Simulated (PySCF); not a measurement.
# C₂H₉FGeSi: core binding energies at several levels of theory

Aim: compute the core binding energies of C₂H₉FGeSi (`C[C@H](F)[GeH2][SiH3]`) at several levels, and see how far they spread and what each costs.

Programs: PySCF 2.14.0, with density-fitted response routines of our own. Each step states its level of theory. These are calculated values for one molecule in the gas phase, unless marked as measured. Atoms are numbered from 0 throughout.

**1. Starting geometry**

14 atoms, charge 0, multiplicity 1; geometry from: GFN2-xTB. The atoms were then displaced at random by about 0.01 Å, so the start is not that level's minimum.

Bonds of the start (Å): C0–C1 1.54, C1–F2 1.39, C1–Ge3 1.97, Ge3–Si4 2.37, C0–H5 1.08, C0–H6 1.08, C0–H7 1.08, C1–H8 1.09, Ge3–H9 1.51, Ge3–H10 1.51, Si4–H11 1.48, Si4–H12 1.49, Si4–H13 1.46.

**2. Relaxing the molecule at PBE0-D3(BJ)/def2-SVP**

What the job is given:

```
{"job": {"xc": "PBE0", "basis": "def2-SVP", "d3": "d3bj", "grid": 1, "shake": 0.01, "kind": "geom"}, "charge": 0, "multiplicity": 1}
C      1.632940    -1.090790    -0.032380
C      1.313240     0.415990    -0.062940
F      1.349900     0.911520     1.239070
Ge    -0.480890     0.895630    -0.729010
Si    -2.214670    -0.034640     0.592140
H      1.584260    -1.445580    -1.056180
H      0.872010    -1.588420     0.556900
H      2.608400    -1.257580     0.389540
H      2.106630     0.962730    -0.577290
H     -0.499660     2.400560    -0.793330
H     -0.516310     0.497620    -2.181080
H     -2.080190     0.441410     1.987100
H     -3.550160     0.363920     0.066550
H     -2.132670    -1.487450     0.593150
```

Launch:

```sh
$ OMP_NUM_THREADS=1 python probes_run.py task.json out
```

One launch serves the whole session: the jobs run in the order shown.

Log:

```text
step   0  E = -2546.88671855  max force = 0.033638
step   1  E = -2546.89206929  max force = 0.006081
step   2  E = -2546.89239253  max force = 0.002073
step   3  E = -2546.89241841  max force = 0.001012
step   4  E = -2546.89244105  max force = 0.000755
step   5  E = -2546.89244769  max force = 0.001147
step   6  E = -2546.89245119  max force = 0.001185
step   7  E = -2546.89245737  max force = 0.000617
step   8  E = -2546.89247293  max force = 0.000485
step   9  E = -2546.89248324  max force = 0.000965
step  10  E = -2546.89249610  max force = 0.000952
step  11  E = -2546.89251276  max force = 0.000505
step  12  E = -2546.89253096  max force = 0.000256
step  13  E = -2546.89254938  max force = 0.000395
step  14  E = -2546.89256631  max force = 0.000332
step  15  E = -2546.89258053  max force = 0.000072
optimisation converged
```

It took 2.2 min on 1 thread of Arm Neoverse V2, shared host; peak memory 0.54 GiB.

Along the way:

```
step  energy from step 0 (eV)  largest force component (eV/Å)
   0                   0.0000                          1.7297
   1                  -0.1456                          0.3127
   2                  -0.1544                          0.1066
   3                  -0.1551                          0.0520
   4                  -0.1557                          0.0388
   5                  -0.1559                          0.0590
   6                  -0.1560                          0.0609
   7                  -0.1562                          0.0317
   8                  -0.1566                          0.0249
   9                  -0.1569                          0.0496
  10                  -0.1572                          0.0490
  11                  -0.1577                          0.0260
  12                  -0.1582                          0.0132
  13                  -0.1587                          0.0203
  14                  -0.1591                          0.0171
  15                  -0.1595                          0.0037
```

Distances of close pairs at the start and the end, largest changes first:

```
   bond  before (Å)  after (Å)  change (Å)
Si4–H13       1.455      1.496      +0.041
Ge3–H10       1.506      1.544      +0.038
 Ge3–H9       1.506      1.541      +0.035
  C0–C1       1.541      1.509      -0.032
  C0–H7       1.076      1.101      +0.026
  C0–H6       1.083      1.101      +0.018
  C0–H5       1.085      1.100      +0.016
 C1–Ge3       1.973      1.987      +0.014
```

The end geometry stands in the next job.

```
                         at the end point                value
  point group (found at 0.08 Å tolerance)                   C1
rotational constants (GHz, main isotopes)  2.991, 1.647, 1.373
                        dipole moment (D)                 1.60
```

**3. X-ray photoelectron lines: SCAN, X2C**

What the job is given:

```
{"job": {"kind": "xps"}, "charge": 0, "multiplicity": 1}
C      1.663415    -0.825994    -0.301584
C      1.354458     0.650687    -0.272471
F      1.393629     1.103742     1.041387
Ge    -0.449259     1.126820    -0.957253
Si    -2.020414     0.359539     0.656330
H      1.707348    -1.190175    -1.339050
H      0.899251    -1.409220     0.235103
H      2.637130    -1.021485     0.174823
H      2.120668     1.212352    -0.835002
H     -0.533221     2.657267    -1.115974
H     -0.672359     0.475590    -2.338961
H     -1.828046     1.096517     1.940285
H     -3.421407     0.569308     0.178660
H     -1.815515    -1.101566     0.902920
```

Level: delta-SCF UKS SCAN, pcX-2 on the ionised atom, pcseg-1 elsewhere, spin-free X2C.

Log:

```text
ground state, core basis on atom 0 (C), 163 functions
  cycle   1  E = -2565.43074518  |g| = 4.82e-01
  cycle   2  E = -2565.37528096  |g| = 7.39e-01
  cycle   3  E = -2565.47620622  |g| = 9.60e-02
  cycle   4  E = -2565.47755462  |g| = 4.31e-02
  cycle   5  E = -2565.47795688  |g| = 6.79e-03
  cycle   6  E = -2565.47796599  |g| = 3.64e-03
  cycle   7  E = -2565.47796860  |g| = 6.12e-04
  cycle   8  E = -2565.47797279  |g| = 1.48e-04
  E(ground) = -2565.64161544 Eh
hole in C 1s of atom 0
  cycle   1  E = -2554.22621637  |g| = 1.50e+00
  cycle   2  E = -2553.59763284  |g| = 1.79e+00
  cycle   3  E = -2554.73226081  |g| = 3.73e-01
  cycle   4  E = -2554.76129731  |g| = 2.72e-01
  cycle   5  E = -2554.78569794  |g| = 4.65e-02
  cycle   6  E = -2554.78637651  |g| = 8.98e-03
  cycle   7  E = -2554.78642570  |g| = 4.91e-03
  cycle   8  E = -2554.78643914  |g| = 1.40e-03
  cycle   9  E = -2554.78644040  |g| = 8.91e-04
  cycle  10  E = -2554.78644202  |g| = 3.97e-04
  E(ion) = -2554.94891957 Eh   <S^2> = 0.7674   hole on atom = 1.000   binding energy = 290.963 eV
ground state, core basis on atom 1 (C), 163 functions
  cycle   1  E = -2565.48310801  |g| = 5.85e-02
  cycle   2  E = -2565.48308956  |g| = 2.03e-02
  cycle   3  E = -2565.48309501  |g| = 2.06e-02
  cycle   4  E = -2565.48318704  |g| = 4.14e-03
  cycle   5  E = -2565.48318925  |g| = 6.78e-04
  cycle   6  E = -2565.48319102  |g| = 8.49e-05
  E(ground) = -2565.64668090 Eh
hole in C 1s of atom 1
  cycle   1  E = -2554.15753972  |g| = 1.51e+00
  cycle   2  E = -2550.55433027  |g| = 2.69e+00
  cycle   3  E = -2554.39828797  |g| = 8.34e-01
  cycle   4  E = -2554.65595301  |g| = 4.80e-01
  cycle   5  E = -2554.72812502  |g| = 1.58e-01
  cycle   6  E = -2554.73704070  |g| = 2.90e-02
  cycle   7  E = -2554.73758180  |g| = 8.76e-03
  cycle   8  E = -2554.73763969  |g| = 3.20e-03
  cycle   9  E = -2554.73764367  |g| = 1.74e-03
  cycle  10  E = -2554.73764401  |g| = 6.63e-04
  cycle  11  E = -2554.73764635  |g| = 2.29e-04
  E(ion) = -2554.90130342 Eh   <S^2> = 0.7740   hole on atom = 1.000   binding energy = 292.397 eV
ground state, core basis on atom 2 (F), 163 functions
  cycle   1  E = -2565.52257212  |g| = 1.16e-01
  cycle   2  E = -2565.52229943  |g| = 5.33e-02
  cycle   3  E = -2565.52214106  |g| = 6.39e-02
  cycle   4  E = -2565.52271160  |g| = 3.43e-03
  cycle   5  E = -2565.52271347  |g| = 4.47e-04
  E(ground) = -2565.68910329 Eh
hole in F 1s of atom 2
  cycle   1  E = -2539.18133551  |g| = 2.58e+00
  cycle   2  E = -2538.75310018  |g| = 2.30e+00
  cycle   3  E = -2539.91517109  |g| = 5.61e-01
  cycle   4  E = -2540.00953699  |g| = 3.74e-01
  cycle   5  E = -2540.08487220  |g| = 5.04e-02
  cycle   6  E = -2540.08584950  |g| = 1.64e-02
  cycle   7  E = -2540.08601874  |g| = 3.83e-03
  cycle   8  E = -2540.08602954  |g| = 1.21e-03
  cycle   9  E = -2540.08602951  |g| = 3.64e-04
  E(ion) = -2540.25794847 Eh   <S^2> = 0.7571   hole on atom = 1.000   binding energy = 692.017 eV
ground state, core basis on atom 4 (Si), 174 functions
  cycle   1  E = -2565.56865616  |g| = 2.91e-01
  cycle   2  E = -2565.56800403  |g| = 8.89e-02
  cycle   3  E = -2565.56673804  |g| = 1.23e-01
  cycle   4  E = -2565.56912695  |g| = 9.75e-03
  cycle   5  E = -2565.56914230  |g| = 2.28e-03
  cycle   6  E = -2565.56914253  |g| = 3.09e-04
  E(ground) = -2565.69121545 Eh
hole in Si 1s of atom 4
  cycle   1  E = -2496.64233875  |g| = 4.35e+00
  cycle   2  E = -2496.64013221  |g| = 2.15e+00
  cycle   3  E = -2497.27836701  |g| = 7.74e-01
  cycle   4  E = -2497.65616174  |g| = 2.94e-01
  cycle   5  E = -2497.70501644  |g| = 1.29e-01
  cycle   6  E = -2497.71215951  |g| = 4.30e-02
  cycle   7  E = -2497.71277352  |g| = 1.71e-02
  cycle   8  E = -2497.71287306  |g| = 5.70e-03
  cycle   9  E = -2497.71288596  |g| = 1.19e-03
  cycle  10  E = -2497.71288796  |g| = 2.70e-04
  E(ion) = -2497.84265628 Eh   <S^2> = 0.7525   hole on atom = 1.000   binding energy = 1846.253 eV
hole in Si 2p of atom 4
  cycle   1  E = -2561.30074644  |g| = 1.23e+00
  cycle   2  E = -2561.10575739  |g| = 1.12e+00
  cycle   3  E = -2561.58253445  |g| = 2.61e-01
  cycle   4  E = -2561.62725477  |g| = 1.11e-01
  cycle   5  E = -2561.63282290  |g| = 5.56e-02
  cycle   6  E = -2561.63433945  |g| = 1.06e-02
  cycle   7  E = -2561.63436125  |g| = 5.88e-03
  cycle   8  E = -2561.63437697  |g| = 1.03e-03
  cycle   9  E = -2561.63437652  |g| = 2.40e-04
  E(ion) = -2561.76764613 Eh   <S^2> = 0.7523   hole on atom = 1.002   binding energy = 106.766 eV
  2p3/2 = 106.553 eV   2p1/2 = 107.175 eV
```

It took 40 s on 1 thread of Arm Neoverse V2, shared host; peak memory 0.63 GiB.

The holes in one table. −ε is the ground-state orbital energy:

```
       hole  stands for                environment  ΔSCF (eV; 2p as the shell's mean)  −ε (eV)   ⟨S²⟩
  C1s on C0          C0              methyl carbon                             290.96    273.8  0.767
  C1s on C1          C1  sp3 CH bonded to F and Ge                             292.40    275.8  0.774
  F1s on F2          F2  fluorine on an sp3 carbon                             692.02    666.4  0.757
Si1s on Si4         Si4  silicon bonded to Ge, 3 H                            1846.25   1793.4  0.753
Si2p on Si4         Si4  silicon bonded to Ge, 3 H                             106.76     96.2  0.752
```

With the spin-orbit splitting: Si4 2p3/2 106.55, 2p1/2 107.18 eV. The table gives each 2p level as the mean over the whole 2p shell (two parts 2p3/2, one part 2p1/2), which differs a little from the single hole in the log.

**4. Core holes by ΔSCF: B3LYP, X2C**

Settings changed since step 3:

```diff
@@ -1,2 +1,2 @@
-{"job": {"kind": "xps"}, "charge": 0, "multiplicity": 1}
+{"job": {"kind": "xps", "xc": "B3LYP"}, "charge": 0, "multiplicity": 1}
 C      1.663415    -0.825994    -0.301584
```

Level: delta-SCF UKS B3LYP, pcX-2 on the ionised atom, pcseg-1 elsewhere, spin-free X2C.

Log:

```text
ground state, core basis on atom 0 (C), 163 functions
  cycle   1  E = -2565.61313325  |g| = 4.65e-01
  cycle   2  E = -2565.57830354  |g| = 6.65e-01
  cycle   3  E = -2565.65497544  |g| = 7.04e-02
  cycle   4  E = -2565.65570329  |g| = 3.23e-02
  cycle   5  E = -2565.65593864  |g| = 4.10e-03
  cycle   6  E = -2565.65594162  |g| = 1.78e-03
  cycle   7  E = -2565.65594257  |g| = 2.60e-04
  E(ground) = -2565.65922920 Eh
hole in C 1s of atom 0
  cycle   1  E = -2554.40773289  |g| = 1.51e+00
  cycle   2  E = -2553.94882256  |g| = 1.69e+00
  cycle   3  E = -2554.92756540  |g| = 2.87e-01
  cycle   4  E = -2554.95022998  |g| = 1.70e-01
  cycle   5  E = -2554.95945579  |g| = 2.53e-02
  cycle   6  E = -2554.95969641  |g| = 4.50e-03
  cycle   7  E = -2554.95970846  |g| = 1.97e-03
  cycle   8  E = -2554.95971432  |g| = 8.92e-04
  cycle   9  E = -2554.95971411  |g| = 3.55e-04
  E(ion) = -2554.96301839 Eh   <S^2> = 0.7597   hole on atom = 1.000   binding energy = 291.059 eV
ground state, core basis on atom 1 (C), 163 functions
  cycle   1  E = -2565.65980868  |g| = 4.57e-02
  cycle   2  E = -2565.65968956  |g| = 3.32e-02
  cycle   3  E = -2565.65984316  |g| = 1.95e-02
  cycle   4  E = -2565.65991476  |g| = 2.62e-03
  cycle   5  E = -2565.65991774  |g| = 3.50e-04
  E(ground) = -2565.66354998 Eh
hole in C 1s of atom 1
  cycle   1  E = -2554.33904383  |g| = 1.52e+00
  cycle   2  E = -2550.99286620  |g| = 2.65e+00
  cycle   3  E = -2554.64989275  |g| = 7.41e-01
  cycle   4  E = -2554.85683534  |g| = 4.01e-01
  cycle   5  E = -2554.90875031  |g| = 1.19e-01
  cycle   6  E = -2554.91379156  |g| = 1.86e-02
  cycle   7  E = -2554.91399721  |g| = 4.87e-03
  cycle   8  E = -2554.91401153  |g| = 1.81e-03
  cycle   9  E = -2554.91401410  |g| = 7.15e-04
  cycle  10  E = -2554.91401403  |g| = 2.42e-04
  E(ion) = -2554.91764297 Eh   <S^2> = 0.7622   hole on atom = 1.000   binding energy = 292.411 eV
ground state, core basis on atom 2 (F), 163 functions
  cycle   1  E = -2565.70615039  |g| = 8.49e-02
  cycle   2  E = -2565.70581647  |g| = 6.05e-02
  cycle   3  E = -2565.70613109  |g| = 4.00e-02
  cycle   4  E = -2565.70636568  |g| = 1.22e-03
  cycle   5  E = -2565.70636456  |g| = 3.32e-04
  E(ground) = -2565.70995641 Eh
hole in F 1s of atom 2
  cycle   1  E = -2539.37602551  |g| = 2.60e+00
  cycle   2  E = -2539.26083198  |g| = 2.18e+00
  cycle   3  E = -2540.23734954  |g| = 3.52e-01
  cycle   4  E = -2540.26242119  |g| = 2.15e-01
  cycle   5  E = -2540.28640684  |g| = 2.51e-02
  cycle   6  E = -2540.28666084  |g| = 7.23e-03
  cycle   7  E = -2540.28669295  |g| = 1.45e-03
  cycle   8  E = -2540.28669552  |g| = 5.19e-04
  cycle   9  E = -2540.28669571  |g| = 1.35e-04
  E(ion) = -2540.29057085 Eh   <S^2> = 0.7549   hole on atom = 1.000   binding energy = 691.697 eV
ground state, core basis on atom 4 (Si), 174 functions
  cycle   1  E = -2565.71935405  |g| = 1.65e-01
  cycle   2  E = -2565.71927605  |g| = 5.29e-02
  cycle   3  E = -2565.71921394  |g| = 5.16e-02
  cycle   4  E = -2565.71962074  |g| = 8.40e-03
  cycle   5  E = -2565.71963041  |g| = 1.05e-03
  cycle   6  E = -2565.71963195  |g| = 1.88e-04
  E(ground) = -2565.72301885 Eh
hole in Si 1s of atom 4
  cycle   1  E = -2496.83117232  |g| = 4.39e+00
  cycle   2  E = -2497.14758635  |g| = 2.01e+00
  cycle   3  E = -2497.72652816  |g| = 5.73e-01
  cycle   4  E = -2497.89133163  |g| = 2.18e-01
  cycle   5  E = -2497.91910103  |g| = 7.71e-02
  cycle   6  E = -2497.92160130  |g| = 1.52e-02
  cycle   7  E = -2497.92167473  |g| = 5.93e-03
  cycle   8  E = -2497.92169026  |g| = 1.10e-03
  cycle   9  E = -2497.92169111  |g| = 2.15e-04
  E(ion) = -2497.92509742 Eh   <S^2> = 0.7519   hole on atom = 1.000   binding energy = 1844.875 eV
hole in Si 2p of atom 4
  cycle   1  E = -2561.45887897  |g| = 1.22e+00
  cycle   2  E = -2561.44443111  |g| = 9.98e-01
  cycle   3  E = -2561.78111330  |g| = 1.56e-01
  cycle   4  E = -2561.79515877  |g| = 7.79e-02
  cycle   5  E = -2561.79799777  |g| = 3.27e-02
  cycle   6  E = -2561.79848680  |g| = 4.44e-03
  cycle   7  E = -2561.79849297  |g| = 1.51e-03
  cycle   8  E = -2561.79849522  |g| = 4.43e-04
  E(ion) = -2561.80188583 Eh   <S^2> = 0.7529   hole on atom = 1.002   binding energy = 106.699 eV
  2p3/2 = 106.482 eV   2p1/2 = 107.100 eV
```

It took 57 s on 1 thread of Arm Neoverse V2, shared host; peak memory 0.71 GiB.

The holes in one table. −ε is the ground-state orbital energy:

```
       hole  stands for                environment  ΔSCF (eV; 2p as the shell's mean)  −ε (eV)   ⟨S²⟩
  C1s on C0          C0              methyl carbon                             291.06    277.2  0.760
  C1s on C1          C1  sp3 CH bonded to F and Ge                             292.41    279.2  0.762
  F1s on F2          F2  fluorine on an sp3 carbon                             691.70    671.8  0.755
Si1s on Si4         Si4  silicon bonded to Ge, 3 H                            1844.88   1802.9  0.752
Si2p on Si4         Si4  silicon bonded to Ge, 3 H                             106.69     98.8  0.753
```

With the spin-orbit splitting: Si4 2p3/2 106.48, 2p1/2 107.10 eV. The table gives each 2p level as the mean over the whole 2p shell (two parts 2p3/2, one part 2p1/2), which differs a little from the single hole in the log.

**5. Core-electron binding energies: PBE0, X2C**

Settings changed since step 4:

```diff
@@ -1,2 +1,2 @@
-{"job": {"kind": "xps", "xc": "B3LYP"}, "charge": 0, "multiplicity": 1}
+{"job": {"kind": "xps", "xc": "PBE0"}, "charge": 0, "multiplicity": 1}
 C      1.663415    -0.825994    -0.301584
```

Method: delta-SCF UKS PBE0, pcX-2 on the ionised atom, pcseg-1 elsewhere, spin-free X2C.

Log:

```text
ground state, core basis on atom 0 (C), 163 functions
  cycle   1  E = -2564.95423367  |g| = 4.27e-01
  cycle   2  E = -2564.93287785  |g| = 5.76e-01
  cycle   3  E = -2564.98974119  |g| = 5.89e-02
  cycle   4  E = -2564.99026236  |g| = 2.66e-02
  cycle   5  E = -2564.99042496  |g| = 3.23e-03
  cycle   6  E = -2564.99042745  |g| = 1.14e-03
  cycle   7  E = -2564.99042746  |g| = 2.18e-04
  E(ground) = -2564.99301131 Eh
hole in C 1s of atom 0
  cycle   1  E = -2553.76425140  |g| = 1.51e+00
  cycle   2  E = -2553.44374457  |g| = 1.56e+00
  cycle   3  E = -2554.28661147  |g| = 2.71e-01
  cycle   4  E = -2554.30848944  |g| = 1.43e-01
  cycle   5  E = -2554.31511070  |g| = 2.19e-02
  cycle   6  E = -2554.31529923  |g| = 4.17e-03
  cycle   7  E = -2554.31531310  |g| = 2.00e-03
  cycle   8  E = -2554.31531524  |g| = 9.11e-04
  cycle   9  E = -2554.31531640  |g| = 3.27e-04
  E(ion) = -2554.31791917 Eh   <S^2> = 0.7627   hole on atom = 1.000   binding energy = 290.484 eV
ground state, core basis on atom 1 (C), 163 functions
  cycle   1  E = -2564.99546834  |g| = 6.07e-02
  cycle   2  E = -2564.99541492  |g| = 2.78e-02
  cycle   3  E = -2564.99545726  |g| = 2.42e-02
  cycle   4  E = -2564.99557693  |g| = 2.63e-03
  cycle   5  E = -2564.99557642  |g| = 2.74e-04
  E(ground) = -2564.99851566 Eh
hole in C 1s of atom 1
  cycle   1  E = -2553.69377108  |g| = 1.52e+00
  cycle   2  E = -2551.16824688  |g| = 2.50e+00
  cycle   3  E = -2554.09758874  |g| = 5.94e-01
  cycle   4  E = -2554.22815876  |g| = 3.43e-01
  cycle   5  E = -2554.26391155  |g| = 9.76e-02
  cycle   6  E = -2554.26747843  |g| = 1.35e-02
  cycle   7  E = -2554.26758505  |g| = 4.58e-03
  cycle   8  E = -2554.26760250  |g| = 1.92e-03
  cycle   9  E = -2554.26760560  |g| = 9.38e-04
  cycle  10  E = -2554.26760547  |g| = 2.53e-04
  E(ion) = -2554.27053330 Eh   <S^2> = 0.7667   hole on atom = 1.000   binding energy = 291.923 eV
ground state, core basis on atom 2 (F), 163 functions
  cycle   1  E = -2565.04106806  |g| = 1.11e-01
  cycle   2  E = -2565.04080447  |g| = 5.63e-02
  cycle   3  E = -2565.04090675  |g| = 5.09e-02
  cycle   4  E = -2565.04130236  |g| = 1.36e-03
  cycle   5  E = -2565.04130150  |g| = 4.16e-04
  E(ground) = -2565.04423100 Eh
hole in F 1s of atom 2
  cycle   1  E = -2538.72942344  |g| = 2.60e+00
  cycle   2  E = -2538.74174000  |g| = 2.06e+00
  cycle   3  E = -2539.60869489  |g| = 3.06e-01
  cycle   4  E = -2539.62930286  |g| = 1.63e-01
  cycle   5  E = -2539.64308787  |g| = 2.10e-02
  cycle   6  E = -2539.64326986  |g| = 5.63e-03
  cycle   7  E = -2539.64329146  |g| = 1.24e-03
  cycle   8  E = -2539.64329164  |g| = 4.72e-04
  E(ion) = -2539.64645011 Eh   <S^2> = 0.7556   hole on atom = 1.000   binding energy = 691.109 eV
ground state, core basis on atom 4 (Si), 174 functions
  cycle   1  E = -2565.05301854  |g| = 2.12e-01
  cycle   2  E = -2565.05272121  |g| = 6.85e-02
  cycle   3  E = -2565.05255404  |g| = 7.40e-02
  cycle   4  E = -2565.05342197  |g| = 5.40e-03
  cycle   5  E = -2565.05342476  |g| = 1.05e-03
  cycle   6  E = -2565.05342484  |g| = 1.47e-04
  E(ground) = -2565.05609291 Eh
hole in Si 1s of atom 4
  cycle   1  E = -2496.19591307  |g| = 4.38e+00
  cycle   2  E = -2496.64556460  |g| = 1.87e+00
  cycle   3  E = -2497.15093729  |g| = 4.85e-01
  cycle   4  E = -2497.26663184  |g| = 1.75e-01
  cycle   5  E = -2497.28457355  |g| = 5.81e-02
  cycle   6  E = -2497.28596164  |g| = 1.07e-02
  cycle   7  E = -2497.28600059  |g| = 3.99e-03
  cycle   8  E = -2497.28600680  |g| = 7.91e-04
  cycle   9  E = -2497.28600690  |g| = 2.10e-04
  E(ion) = -2497.28868485 Eh   <S^2> = 0.7520   hole on atom = 1.000   binding energy = 1844.045 eV
hole in Si 2p of atom 4
  cycle   1  E = -2560.80549098  |g| = 1.22e+00
  cycle   2  E = -2560.85478252  |g| = 9.11e-01
  cycle   3  E = -2561.13147551  |g| = 1.33e-01
  cycle   4  E = -2561.14173943  |g| = 6.48e-02
  cycle   5  E = -2561.14371393  |g| = 2.63e-02
  cycle   6  E = -2561.14402337  |g| = 3.48e-03
  cycle   7  E = -2561.14402826  |g| = 1.32e-03
  cycle   8  E = -2561.14403027  |g| = 4.39e-04
  E(ion) = -2561.14668943 Eh   <S^2> = 0.7535   hole on atom = 1.002   binding energy = 106.380 eV
  2p3/2 = 106.164 eV   2p1/2 = 106.780 eV
```

Wall time 55 s (1 thread of Arm Neoverse V2, shared host); peak memory 0.71 GiB.

The holes in one table. −ε is the ground-state orbital energy:

```
       hole  stands for                environment  ΔSCF (eV; 2p as the shell's mean)  −ε (eV)   ⟨S²⟩
  C1s on C0          C0              methyl carbon                             290.48    278.5  0.763
  C1s on C1          C1  sp3 CH bonded to F and Ge                             291.92    280.6  0.767
  F1s on F2          F2  fluorine on an sp3 carbon                             691.11    674.2  0.756
Si1s on Si4         Si4  silicon bonded to Ge, 3 H                            1844.05   1806.7  0.752
Si2p on Si4         Si4  silicon bonded to Ge, 3 H                             106.37     99.6  0.754
```

With the spin-orbit splitting: Si4 2p3/2 106.16, 2p1/2 106.78 eV. The table gives each 2p level as the mean over the whole 2p shell (two parts 2p3/2, one part 2p1/2), which differs a little from the single hole in the log.

(Continued in part 2 of 3.)
